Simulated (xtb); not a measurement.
# C3H8SeSi (SMILES C=C[SiH2][Se]C) at GFN2-xTB (GBSA acetone, surface grid tight)

We compute a structure relaxation of C3H8SeSi. 

The calculation is run with xtb 6.7.1.

4 further runs of the same task are left out: 4 set aside as unsound or not needed.

**1. The system as given**

The species is C3H8SeSi (13 atoms), meant as a singlet with charge 0. As SMILES, `C=C[SiH2][Se]C`. The shape was relaxed beforehand at GFN2-xTB. This is one conformer, not always the lowest. The run starts from this shape.

Bond lengths: C1–C2 1.324 Å, C2–Si3 1.887 Å, Si3–Se4 2.288 Å, Se4–C5 1.960 Å, C1–H6 1.080 Å, C1–H7 1.079 Å, C2–H8 1.083 Å, Si3–H9 1.459 Å, Si3–H10 1.466 Å, C5–H11 1.087 Å, C5–H12 1.087 Å, C5–H13 1.086 Å. Some angles: C1–C2–Si3 124.2°, C2–Si3–Se4 110.2°, Si3–Se4–C5 97.4°, C1–C2–H8 118.9°, Si3–C2–H8 116.8°, C2–C1–H6 121.3°, C2–C1–H7 122.9°, C2–Si3–H9 112.5°, C2–Si3–H10 109.6°, Se4–Si3–H9 104.8°.

**2. A geometry optimisation at GFN2-xTB (GBSA acetone, surface grid tight)**

xtb.inp

```
$gbsa
   gbsagrid=tight
$end
```

input.xyz

```xyz
13

C     -1.75116     0.00024     0.99724
C     -0.56826    -0.19720     1.55843
Si     1.04239     0.56151     0.93464
Se     0.76460     1.36756    -1.18909
C      0.53059    -0.35911    -2.08612
H     -1.86057     0.62243     0.12071
H     -2.66129    -0.43860     1.37711
H     -0.50455    -0.82465     2.43880
H      1.45483     1.71954     1.72074
H      2.08515    -0.46822     0.88553
H      1.43430    -0.94962    -1.96115
H     -0.32460    -0.87418    -1.65678
H      0.35857    -0.15972    -3.14006
```

Started as:

```bash
$ xtb input.xyz --chrg 0 -u 0 --input xtb.inp --opt --gbsa acetone > out.txt
```

The program printed:

```text
* xtb version 6.7.1
[...]
      * Solvation model:               GBSA
        Solvent                        acetone
[...]
        Solvent mass                       5.8080E+01 g/mol
[...]
          :  # basis functions                  40          :
[...]
          :  # electrons                        30          :
[...]
          :  Hamiltonian                  GFN2-xTB          :
[...]
          :  net charge                          0          :
          :  unpaired electrons                  0          :
[...]
   *** convergence criteria satisfied after 14 iterations ***
[...]
   *** GEOMETRY OPTIMIZATION CONVERGED AFTER 4 ITERATIONS ***
[...]
   *** convergence criteria satisfied after 3 iterations ***
[...]
         ::                     SUMMARY                     ::
         :::::::::::::::::::::::::::::::::::::::::::::::::::::
         :: total energy             -15.388563068779 Eh    ::
         :: total w/o Gsasa/hb       -15.381440366424 Eh    ::
         :: gradient norm              0.000859720346 Eh/a0 ::
         :: HOMO-LUMO gap              3.197501614091 eV    ::
         ::.................................................::
         :: SCC energy               -15.585617424092 Eh    ::
         :: -> isotropic ES            0.024659120266 Eh    ::
         :: -> anisotropic ES          0.000040790745 Eh    ::
         :: -> anisotropic XC          0.009214434511 Eh    ::
         :: -> dispersion             -0.009184994566 Eh    ::
         :: -> Gsolv                  -0.009929681480 Eh    ::
         ::    -> Gelec               -0.002806979125 Eh    ::
         ::    -> Gsasa               -0.010195730954 Eh    ::
         ::    -> Ghb                 -0.000942522407 Eh    ::
         ::    -> Gshift               0.004015551005 Eh    ::
[...]
        15        2.0000           -0.3675112             -10.0005 (HOMO)
        16                         -0.2500052              -6.8030 (LUMO)
[...]
     #   Z          covCN         q      C6AA      α(0)
     1   6 C        2.849    -0.068    29.697     8.931
     2   6 C        2.783    -0.120    31.034     9.125
     3  14 Si       3.600     0.508    97.905    19.004
     4  34 Se       1.837    -0.491   252.837    27.708
     5   6 C        3.741    -0.051    21.575     6.627
     6   1 H        0.926     0.051     2.310     2.377
     7   1 H        0.926     0.057     2.232     2.336
     8   1 H        0.925     0.054     2.266     2.354
     9   1 H        0.919    -0.071     4.659     3.376
    10   1 H        0.918    -0.061     4.385     3.275
    11   1 H        0.925     0.062     2.179     2.309
    12   1 H        0.925     0.064     2.153     2.294
    13   1 H        0.925     0.068     2.102     2.267
[...]
     #   Z sym  total        # sym  WBO       # sym  WBO       # sym  WBO
 ---------------------------------------------------------------------------
     1   6 C    3.988 --     2 C    1.980     7 H    0.971     6 H    0.969
     2   6 C    3.983 --     1 C    1.980     8 H    0.967     3 Si   0.926
     3  14 Si   3.632 --     2 C    0.926     4 Se   0.888     9 H    0.869
                            10 H    0.868
     4  34 Se   2.189 --     5 C    1.065     3 Si   0.888
     5   6 C    3.981 --     4 Se   1.065    11 H    0.971    12 H    0.970
                            13 H    0.969
     6   1 H    0.997 --     1 C    0.969
     7   1 H    0.997 --     1 C    0.971
     8   1 H    0.997 --     2 C    0.967
     9   1 H    0.995 --     3 Si   0.869
    10   1 H    0.996 --     3 Si   0.868
    11   1 H    0.996 --     5 C    0.971
[...]
molecular dipole:
                 x           y           z       tot (Debye)
 q only:       -0.192      -1.149       0.974
   full:       -0.279      -1.252       0.757       3.785
molecular quadrupole (traceless):
[...]
          | TOTAL ENERGY              -15.388563068779 Eh   |
          | GRADIENT NORM               0.000859720346 Eh/α |
          | HOMO-LUMO GAP               3.197501614091 eV   |
           -------------------------------------------------
[...]
```

Standard error:

```text
normal termination of xtb
```

It also wrote xtbopt.xyz:

```text
13
 energy: -15.388563068779 gnorm: 0.000859720346 xtb: 6.7.1
C           -1.76052059392848       -0.00019824056913        1.00663986134238
C           -0.57558199270877       -0.19976926307829        1.56656427410238
Si           1.03818118329747        0.55230957986552        0.94198263572717
Se           0.76673134477507        1.36951194021028       -1.19381052256691
C            0.53778000368454       -0.36101374825347       -2.09332705759814
H           -1.86900551354915        0.61790545257474        0.12661230360011
H           -2.66889825205871       -0.43851986731074        1.38937384747971
H           -0.51066240316783       -0.82509833549743        2.44804091854967
H            1.45732318681400        1.72537647814839        1.70650804834074
H            2.09159177239289       -0.46528221898350        0.87509738379101
H            1.44445969207292       -0.94630035692812       -1.96541994751415
H           -0.31772825327617       -0.87298125534891       -1.66177512556480
H            0.36632982565222       -0.15596016482935       -3.14648661968918
```

Run time: 0.17 s. Hardware: 1 thread of Intel Xeon at 2.50GHz (Skylake/Cascade Lake), shared host.

Step by step:

```
step  energy from the first frame kept (eV)
   0                                 0.0000
   1                                -0.0026
   2                                -0.0029
   3                                -0.0030
```

After the run. Bond lengths: C1–C2 1.326 Å, C2–Si3 1.887 Å, Si3–Se4 2.303 Å, Se4–C5 1.964 Å, C1–H6 1.081 Å, C1–H7 1.079 Å, C2–H8 1.083 Å, Si3–H9 1.462 Å, Si3–H10 1.466 Å, C5–H11 1.087 Å, C5–H12 1.086 Å, C5–H13 1.087 Å. Some angles: C1–C2–Si3 124.4°, C2–Si3–Se4 110.3°, Si3–Se4–C5 97.2°, C1–C2–H8 119.0°, Si3–C2–H8 116.6°, C2–C1–H6 121.3°, C2–C1–H7 122.8°, C2–Si3–H9 113.1°, C2–Si3–H10 110.7°, Se4–Si3–H9 103.5°.

**3. Summary of results**

Level: GFN2-xTB (GBSA acetone, surface grid tight).

| quantity | value |
| --- | --- |
| total energy at the end | -15.38856 Eh |
| dipole moment | 3.79 D |
| HOMO energy | -10.00 eV |
| LUMO energy | -6.80 eV |
| HOMO–LUMO gap | 3.20 eV |
| dispersion energy | -24.12 kJ/mol |
| solvent term in the energy | -26.1 kJ/mol |
| mean polarisability (D4 model) | 92.0 bohr³ |

**Reading.** At the final geometry: Bond lengths: C1–C2 1.326 Å, C2–Si3 1.887 Å, Si3–Se4 2.303 Å, Se4–C5 1.964 Å, C1–H6 1.081 Å, C1–H7 1.079 Å, C2–H8 1.083 Å, Si3–H9 1.462 Å, Si3–H10 1.466 Å, C5–H11 1.087 Å, C5–H12 1.086 Å, C5–H13 1.087 Å. Some angles: C1–C2–Si3 124.4°, C2–Si3–Se4 110.3°, Si3–Se4–C5 97.2°, C1–C2–H8 119.0°, Si3–C2–H8 116.6°, C2–C1–H6 121.3°, C2–C1–H7 122.8°, C2–Si3–H9 113.1°, C2–Si3–H10 110.7°, Se4–Si3–H9 103.5°. The optimisation took 4 steps and changed the energy by -0.003 eV. Mulliken charges run from -0.49 on Se4 to +0.51 on Si3.
